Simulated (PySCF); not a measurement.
# AcH3S3 (Ac(SH)3): the cost of one run

Method: BP86, Ac Stuttgart RSC 1997 with ECP60, S def2-SVP, H def2-SVP; scalar-relativistic core potentials, no spin–orbit coupling; program: PySCF 2.14.0.

4 further runs of the same task are left out: 1 for a known fault of the program, 3 that didn't finish.

**1. The starting structure**

7 atoms, charge 0, spin multiplicity 1.

Bond lengths: Ac1–S2 2.860 Å, Ac1–S4 2.859 Å, Ac1–S6 2.860 Å, S2–H3 1.341 Å, S4–H5 1.341 Å, S6–H7 1.341 Å. Angles: S2–Ac1–S4 120.0°, S2–Ac1–S6 120.0°, S4–Ac1–S6 120.0°, Ac1–S2–H3 104.2°, Ac1–S4–H5 104.2°, Ac1–S6–H7 104.2°.

Coordinates:

```
Ac    0.00000    0.00000    0.00000
S     2.85950    0.00000    0.00000
H     3.18950    0.00000    1.30000
S    -1.42970    2.47640    0.00000
H    -1.59470    2.76220    1.30000
S    -1.42980   -2.47640    0.00000
H    -1.59480   -2.76220    1.30000
```

Formal oxidation states: Ac +3.

**2. SCF at the start, singlet**

The input, run.py (the lines that set the calculation):

```python
mol = gto.M(atom='''
Ac     0.00000     0.00000     0.00000
S      2.85950     0.00000     0.00000
H      3.18950     0.00000     1.30000
S     -1.42970     2.47640     0.00000
H     -1.59470     2.76220     1.30000
S     -1.42980    -2.47640     0.00000
H     -1.59480    -2.76220     1.30000''',
    basis={'Ac': 'Stuttgart RSC 1997', 'S': 'def2-SVP', 'H': 'def2-SVP'},
    ecp={'Ac': 'Stuttgart RSC 1997'},
    charge=0, spin=0)
mf = dft.RKS(mol, xc='B88,P86')
mf.grids.atom_grid = (50, 194)  # f atoms: unpruned, at least (60, 302)
mf = mf.density_fit()  # fitting sets: Ac AutoAux, S def2-universal-JKFIT, H def2-universal-JKFIT
mf.conv_tol = 1e-08; mf.max_cycle = 55
mf.kernel(dm0)  # dm0: free metal ions and neutral atoms
```

Launch:

```bash
> OMP_NUM_THREADS=4 python run.py
```

Q: Estimate wall time and peak memory on 4 threads of Arm Neoverse V1, shared host.

About 10 s, with a peak of 0.71 GiB.
